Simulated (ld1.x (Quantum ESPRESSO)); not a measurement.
# A PAW potential for tungsten, from input to tests

Do these settings give a usable potential? It is generated, then checked for transferability, scattering, ghosts and hardness.

Program: ld1.x (Quantum ESPRESSO) 7.5. Reference atom: PBE, scalar-relativistic, spherical and spin-unpolarised. All values are calculated.

## Step 1: Starting point

Typed settings, in words:

```
element                 : tungsten (W, Z = 74)
type                    : PAW
frozen core             : [Kr] 4d10 4f14
valence charge          : 14
reference configuration : 5s2 5p6 5d4 6s2 6p0
partial waves           : 5s (bound): rcut 1.35, rcutus 1.50 bohr; 6s (bound): rcut 1.35, rcutus 1.50 bohr; 5p (bound): rcut 1.65, rcutus 2.15 bohr; 6p (bound, empty): rcut 1.65, rcutus 2.15 bohr; 5d (bound): rcut 2.15, rcutus 2.60 bohr; 5d channel at 0.05 Ry: rcut 2.15, rcutus 2.60 bohr
local potential         : all-electron potential smoothed inside 2.05 bohr (lloc = -1)
core correction         : Bessel-smoothed model core inside 1.25 bohr
augmentation charge     : BESSEL, radius 1.00 bohr
```

An earlier all-electron run gives the scale for the radii.

All-electron outer shells of the reference configuration (PBE, scalar-relativistic, ld1.x):

```
shell  level (eV)  outermost node (bohr)  outermost maximum (bohr)
   4d     -238.43                   0.22                      0.45
   5s      -79.07                   0.53                      0.96
   5p      -43.20                   0.57                      1.09
   4f      -33.21                      –                      0.43
   6s       -5.71                   1.28                      2.67
   5d       -4.48                   0.63                      1.49
   6p       -1.36                   1.54                      3.75
```

## Step 2: The generation run

File W.in:

```
 &input
   title='W', zed=74., rel=1, dft='PBE', iswitch=3,
   config='[Xe] 4f14 5d4 6s2 6p0',
   nld=3, rlderiv=2.85, eminld=-8.0, emaxld=5.0, deld=0.04
 /
 &inputp
   pseudotype=3, lpaw=.true., tm=.true., lloc=-1, rcloc=2.05,
   nlcc=.true., new_core_ps=.true., rcore=1.25,
   which_augfun='BESSEL', rmatch_augfun=1.00,
   file_pseudopw='W.UPF', file_wfcaegen='ae.wfc', file_wfcncgen='nc.wfc', file_beta='beta', file_chi='chi', file_wfcusgen='us.wfc'
 /
6
5S  1  0   2.00   0.00  1.35  1.50  0.0
6S  2  0   2.00   0.00  1.35  1.50  0.0
5P  2  1   6.00   0.00  1.65  2.15  0.0
6P  3  1   0.00   0.00  1.65  2.15  0.0
5D  3  2   4.00   0.00  2.15  2.60  0.0
5D  3  2   0.00   0.05  2.15  2.60  0.0
 &test
   configts(1)='5s2 5p6 5d4 6s2 6p0'
 /
```

Command:

```console
$ ld1.x < W.in > W.out
```

Output in W.out (without the banner and most projector matrices):

```text
     Program LD1 v.7.5
     --------------------------- All-electron run ----------------------------

     W
     scalar relativistic calculation

     atomic number is 74.00
     dft =PBE   lsd =0 sic =0 latt =0  beta=0.20 tr2=1.0E-14
     Exchange-correlation= PBE
                           (   1   4   3   4   0   0   0)
     mesh =1273 r(mesh) =  99.08072 a.u. xmin = -7.00 dx = 0.01250
     1 Ry =  13.60569312 eV, c = 137.03599908

     n l     nl                  e(Ry)          e(Ha)          e(eV)
     1 0     1S 1( 2.00)     -5108.0325     -2554.0163    -69498.3227
     2 0     2S 1( 2.00)      -881.6250      -440.8125    -11995.1197
     2 1     2P 1( 6.00)      -770.9375      -385.4687    -10489.1389
     3 0     3S 1( 2.00)      -203.0444      -101.5222     -2762.5605
     3 1     3P 1( 6.00)      -170.2715       -85.1358     -2316.6624
     4 0     4S 1( 2.00)       -41.8880       -20.9440      -569.9155
     4 1     4P 1( 6.00)       -31.1402       -15.5701      -423.6836
     3 2     3D 1(10.00)      -132.6048       -66.3024     -1804.1802
     5 0     5S 1( 2.00)        -5.8117        -2.9059       -79.0726
     5 1     5P 1( 6.00)        -3.1753        -1.5876       -43.2016
     4 2     4D 1(10.00)       -17.5243        -8.7621      -238.4301
     4 3     4F 1(14.00)        -2.4407        -1.2203       -33.2069
     5 2     5D 1( 4.00)        -0.3293        -0.1646        -4.4800
     6 0     6S 1( 2.00)        -0.4199        -0.2099        -5.7127
     6 1     6P 1( 0.00)        -0.1001        -0.0500        -1.3613

     final scf error:  6.9E-15 reached in  30 iterations

     Etot =  -32285.036163 Ry,  -16142.518081 Ha, -439260.294494 eV

     Ekin =   35580.599384 Ry,   17790.299692 Ha,  484098.716355 eV
     Encl =  -79832.739882 Ry,  -39916.369941 Ha,-1086179.759999 eV
     Eh   =   12612.479938 Ry,    6306.239969 Ha,  171601.531560 eV
     Exc  =    -645.375604 Ry,    -322.687802 Ha,   -8780.782411 eV

     normalization and overlap integrals

     s(1S/1S) =  1.000000  <r> =   0.0183  <r2> =    0.0005  r(max) =   0.0115
     s(2S/2S) =  1.000000  <r> =   0.0776  <r2> =    0.0071  r(max) =   0.0653
     s(2P/2P) =  1.000000  <r> =   0.0694  <r2> =    0.0059  r(max) =   0.0541
     s(3S/3S) =  1.000000  <r> =   0.2010  <r2> =    0.0462  r(max) =   0.1842
     s(3P/3P) =  1.000000  <r> =   0.2013  <r2> =    0.0470  r(max) =   0.1842
     s(4S/4S) =  1.000000  <r> =   0.4495  <r2> =    0.2281  r(max) =   0.4204
     s(4P/4P) =  1.000000  <r> =   0.4780  <r2> =    0.2599  r(max) =   0.4419
     s(3D/3D) =  1.000000  <r> =   0.1824  <r2> =    0.0390  r(max) =   0.1490
     s(5S/5S) =  1.000000  <r> =   1.0670  <r2> =    1.2795  r(max) =   0.9593
     s(5P/5P) =  1.000000  <r> =   1.2493  <r2> =    1.7716  r(max) =   1.0870
     s(4D/4D) =  1.000000  <r> =   0.5113  <r2> =    0.3030  r(max) =   0.4531
     s(4F/4F) =  1.000000  <r> =   0.6078  <r2> =    0.4644  r(max) =   0.4310
     s(5D/5D) =  1.000000  <r> =   2.0741  <r2> =    5.2814  r(max) =   1.4858
     s(6S/6S) =  1.000000  <r> =   3.1762  <r2> =   11.5366  r(max) =   2.6736
     s(6P/6P) =  1.000000  <r> =   4.8422  <r2> =   27.6044  r(max) =   3.7469

     ------------------------ End of All-electron run ------------------------

     --------------------- Generating PAW atomic setup --------------------

      Generating local potential from pseudized AE potential:
      Matching radius rcloc =   2.0500

      Local pseudo, rcloc= 2.056 Estimated cut-off energy=     5.93 Ry

      Computing core charge for nlcc:

       r > 1.26 : true rho core
      Core charge pseudized with two Bessel functions
      Integrated core pseudo-charge :   8.31
      Wfc-us  5S rcutus= 1.486  Estimated cut-off energy=    24.08 Ry
      Wfc-us  6S rcutus= 1.486  Estimated cut-off energy=    45.56 Ry
      Wfc-us  5P rcutus= 2.162  Estimated cut-off energy=    18.61 Ry
      Wfc-us  6P rcutus= 2.162  Estimated cut-off energy=    34.76 Ry
      Wfc-us  5D rcutus= 2.575  Estimated cut-off energy=    17.54 Ry
      Wfc-us  5D rcutus= 2.575  Estimated cut-off energy=    20.48 Ry

     Required augmentation: BESSEL   radius:    1.000000
     Suggested rho cutoff for augmentation:  97.62 Ry

     Estimated PAW energy = -759.419810 Ryd

     The PAW screened D coefficients
     4.78908     1.58583     0.00000     0.00000     0.00000     0.00000
     1.58583     0.48539     0.00000     0.00000     0.00000     0.00000
     0.00000     0.00000    -1.47982     0.40943     0.00000     0.00000
     0.00000     0.00000     0.40943    -0.01010     0.00000     0.00000
     0.00000     0.00000     0.00000     0.00000    -0.30567    -0.16806
     0.00000     0.00000     0.00000     0.00000    -0.16806    -0.08931

     The PAW descreened D coefficients (US)
    -3.06184    -0.99236     0.00000     0.00000     0.00000     0.00000
    -0.99236    -0.38195     0.00000     0.00000     0.00000     0.00000
     0.00000     0.00000     3.07809    -1.63388     0.00000     0.00000
     0.00000     0.00000    -1.63388    -2.07182     0.00000     0.00000
     0.00000     0.00000     0.00000     0.00000     3.24538     2.12608
     0.00000     0.00000     0.00000     0.00000     2.12608     1.39253

     ------------------- End of pseudopotential generation -------------------

     [... the all-electron block is printed once more ...]


     Computing logarithmic derivative in   2.86396
     Computing logarithmic derivative in   2.86396
     Computing the partial wave expansion
     R is outside the sphere for l=    0 j= 0.00
     R is outside the sphere for l=    0 j= 0.00
     R is outside the sphere for l=    1 j= 0.00
     R is outside the sphere for l=    1 j= 0.00
     R is outside the sphere for l=    2 j= 0.00
     R is outside the sphere for l=    2 j= 0.00

     ---------------------- Testing the pseudopotential ----------------------

     W
     scalar relativistic calculation

     atomic number is 74.00   valence charge is 14.00
     dft = SLA  PW   PBX  PBC   lsd =0 sic =0 latt =0  beta=0.20 tr2=1.0E-14
     mesh =1273 r(mesh) =  99.08072 xmin = -7.00 dx = 0.01250

     n l     nl             e AE (Ry)        e PS (Ry)    De AE-PS (Ry)
     1 0     5S   1( 2.00)       -5.81173       -5.81166       -0.00007
     2 1     5P   1( 6.00)       -3.17526       -3.17520       -0.00005
     3 2     5D   1( 4.00)       -0.32927       -0.32926       -0.00001
     2 0     6S   1( 2.00)       -0.41988       -0.41987       -0.00001
     3 1     6P   1( 0.00)       -0.10005       -0.10005       -0.00000

     eps = 2.2E-15  iter = 12

     Etot =  -32285.036163 Ry,  -16142.518081 Ha, -439260.294494 eV
     Etotps =  -759.419807 Ry,    -379.709904 Ha,  -10332.432852 eV

     Ekin =     256.275709 Ry,     128.137854 Ha,    3486.808646 eV
     Encl =    -477.780390 Ry,    -238.890195 Ha,   -6500.533368 eV
     Ehrt =     107.460933 Ry,      53.730467 Ha,    1462.080483 eV
     Ecxc =    -645.376059 Ry,    -322.688030 Ha,   -8780.788613 eV
     (Ecc =     -15.491315 Ry,      -7.745658 Ha,    -210.770081 eV)

     ---------------------- End of pseudopotential test ----------------------
```

It took 2.7 s on 1 thread of Neoverse-N1, shared host. (Generation and the later configuration tests together.)

All-electron and pseudo partial waves u(r) = r·R(r), from the program's wave files:

```
r (bohr)    6p AE    6p PS
   0.130   0.0744   0.0295
   0.260  -0.0423   0.1114
   0.390  -0.1147   0.2270
   0.520  -0.0355   0.3507
   0.650   0.0774   0.4554
   0.780   0.1591   0.5192
   0.910   0.1952   0.5298
   1.040   0.1917   0.4867
   1.170   0.1599   0.3999
   1.300   0.1103   0.2860
   1.430   0.0514   0.1640
   1.560  -0.0110   0.0497
   1.690  -0.0729  -0.0473
   1.820  -0.1321  -0.1248
   1.950  -0.1870  -0.1861
   2.080  -0.2370  -0.2370
   2.210  -0.2818  -0.2818
   2.340  -0.3214  -0.3214
   2.470  -0.3560  -0.3560
   2.600  -0.3858  -0.3858
   2.730  -0.4111  -0.4111
   2.860  -0.4322  -0.4322
   2.990  -0.4495  -0.4495
   3.120  -0.4632  -0.4632
   3.250  -0.4736  -0.4736
   3.380  -0.4812  -0.4812
```

## Step 3: Testing the new file in other configurations

File W.test.in:

```
 &input
   title='W', zed=74., rel=1, dft='PBE', iswitch=2,
   config='[Xe] 4f14 5d4 6s2 6p0'
 /
 &test
   file_pseudo='W.UPF', nconf=8,
   configts(1)='5s2 5p6 5d4 6s2 6p0',
   configts(2)='5s2 5p6 5d4 6s1 6p0',
   configts(3)='5s2 5p6 5d4 6s0 6p0',
   configts(4)='5s2 5p6 5d3 6s0 6p0',
   configts(5)='5s2 5p6 5d5 6s0 6p0',
   configts(6)='5s2 5p6 5d4 6s1.5 6p0',
   configts(7)='5s2 5p5 5d4 6s2 6p0',
   configts(8)='5s2 5p6 5d4 6s0 6p2'
 /
```

Command:

```console
$ ld1.x < W.test.in > W.test.out
```

W.test.out, the pseudopotential blocks:

```text
     ---------------------- Testing the pseudopotential ----------------------

     W
     scalar relativistic calculation

     atomic number is 74.00   valence charge is 14.00
     dft =SLA  PW   PBX  PBC   lsd =0 sic =0 latt =0  beta=0.20 tr2=1.0E-14
     mesh =1273 r(mesh) =  99.08072 xmin = -7.00 dx = 0.01250

     n l     nl             e AE (Ry)        e PS (Ry)    De AE-PS (Ry)
     1 0     5S   1( 2.00)       -5.81173       -5.81166       -0.00007
     2 1     5P   1( 6.00)       -3.17526       -3.17520       -0.00005
     3 2     5D   1( 4.00)       -0.32927       -0.32926       -0.00001
     2 0     6S   1( 2.00)       -0.41988       -0.41987       -0.00001
     3 1     6P   1( 0.00)       -0.10005       -0.10005       -0.00000

     eps = 2.3E-15  iter = 12

     Etot =  -32285.036163 Ry,  -16142.518081 Ha, -439260.294495 eV
     Etotps =  -759.419807 Ry,    -379.709904 Ha,  -10332.432852 eV

     Ekin =     256.275709 Ry,     128.137854 Ha,    3486.808646 eV
     Encl =    -477.780390 Ry,    -238.890195 Ha,   -6500.533368 eV
     Ehrt =     107.460933 Ry,      53.730467 Ha,    1462.080483 eV
     Ecxc =    -645.376059 Ry,    -322.688030 Ha,   -8780.788613 eV
     (Ecc =     -15.491315 Ry,      -7.745658 Ha,    -210.770081 eV)

     ---------------------- End of pseudopotential test ----------------------

     ---------------------- Testing the pseudopotential ----------------------

     W
     [...]
     n l     nl             e AE (Ry)        e PS (Ry)    De AE-PS (Ry)
     1 0     5S   1( 2.00)       -6.36222       -6.35548       -0.00675  !
     2 1     5P   1( 6.00)       -3.72754       -3.72740       -0.00014
     3 2     5D   1( 4.00)       -0.86192       -0.86373        0.00180
     2 0     6S   1( 1.00)       -0.89530       -0.89390       -0.00139
     3 1     6P   1( 0.00)       -0.50053       -0.49694       -0.00358

     eps = 4.8E-15  iter = 24

     Etot =  -32284.383265 Ry,  -16142.191633 Ha, -439251.411371 eV
     Etotps =  -758.767312 Ry,    -379.383656 Ha,  -10323.555201 eV
     dEtot_ae =       0.652898 Ry
     dEtot_ps =       0.652495 Ry,   Delta E=       0.000402 Ry

     [...]
     ---------------------- End of pseudopotential test ----------------------
```

6 tests gave no usable energy difference (5s2 5p6 5d4 6s0 6p0; 5s2 5p6 5d3 6s0 6p0; 5s2 5p6 5d5 6s0 6p0; 5s2 5p6 5d4 6s1.5 6p0; others); the test run stopped with "negative rho".

The tests as a table, with energies relative to 5s2 5p6 5d4 6s2 6p0. The frozen-core shift comes from a second all-electron run, not shown, with the core orbitals held at their reference shape; it is that run's ΔE less the relaxed one.

| valence configuration | charge | ΔE all-electron (eV) | error AE − PS (meV) | frozen-core shift (meV) |
| --- | --- | --- | --- | --- |
| 5s2 5p6 5d4 6s1 6p0 | +1 | 8.883 | +5.5 | +3.2 |

## Step 4: Does it scatter like the atom?

Taken from the files of the generation run. The phase is arctan(r·u′/u) with u = r·R, unwrapped, with energies in Ry. A pole is an energy at which the radial function vanishes at the test radius. The pseudo phase is shifted by a multiple of π to meet the all-electron one at the reference energy. Levels narrower than the energy grid can be missing from the poles. Left out: s, p, where the overlap operator is not positive , so their phases aren't trusted. The last column is the largest difference on the grid between −1 and +1 Ry.

```tsv
channel	radius (bohr)	reference (Ry)	poles AE	poles PS	window around the reference with phases within 0.05 rad (Ry)	largest difference near zero (rad)
d	2.86	-0.33	0.10	0.10	the whole range	0.000
```

Phases (rad) along the scan:

```
E (Ry)    d AE    d PS
 -8.00   1.446   1.446
 -7.52   1.442   1.442
 -7.04   1.438   1.438
 -6.56   1.433   1.433
 -6.08   1.428   1.428
 -5.60   1.421   1.421
 -5.12   1.414   1.414
 -4.64   1.406   1.406
 -4.16   1.396   1.396
 -3.68   1.384   1.384
 -3.20   1.369   1.369
 -2.72   1.350   1.350
 -2.24   1.323   1.323
 -1.76   1.281   1.281
 -1.28   1.201   1.201
 -0.80   0.944   0.944
 -0.32  -1.013  -1.013
  0.16  -1.600  -1.600
  0.64  -1.748  -1.748
  1.12  -1.870  -1.870
  1.60  -2.061  -2.061
  2.08  -2.559  -2.558
  2.56  -3.712  -3.706
  3.04  -4.287  -4.283
  3.52  -4.485  -4.481
  4.00  -4.581  -4.578
  4.48  -4.640  -4.636
  4.96  -4.682  -4.678
```

## Step 5: Plane-wave convergence, by spherical Bessel functions

A separate test, outside the generator: the pseudo-atom's Hamiltonian at the reference potential is diagonalised in spherical Bessel functions j_l(qr) that vanish at 20 bohr, with q² up to the cutoff.

No cutoffs are read. The overlap operator is not positive in s, p (lowest eigenvalue -1.996), so the test is not defined there. The ghost test is not conclusive.

## Step 6: Results

```
                                                quantity                                                 value
                                                 cutoffs                                        not determined
                                            bound ghosts                                        not determined
                            largest test error (AE − PS)  +5.5 meV, for 5s2 5p6 5d4 6s1 6p0 (6 tests unsolved)
largest phase difference near zero energy, channels read                                             0.000 rad
         lowest eigenvalue of the overlap (Bessel basis)                                            -1.996 (p)
```

In words: The overlap operator is not positive definite in s, p, so a plane-wave run would break down once the basis is large enough. The worst unpolarised test, 5s2 5p6 5d4 6s1 6p0, is off by 5.5 meV on 8.9 eV; by total energies transferability rates as good where solved. The test run broke off, so later configurations gave nothing; the verdict rests on few tests. No cutoffs are read. Ghosts could not be judged. Near zero energy the phases of the channels with partial waves that could be evaluated agree within 0.001 rad. All of this concerns the isolated atom, not yet a solid.
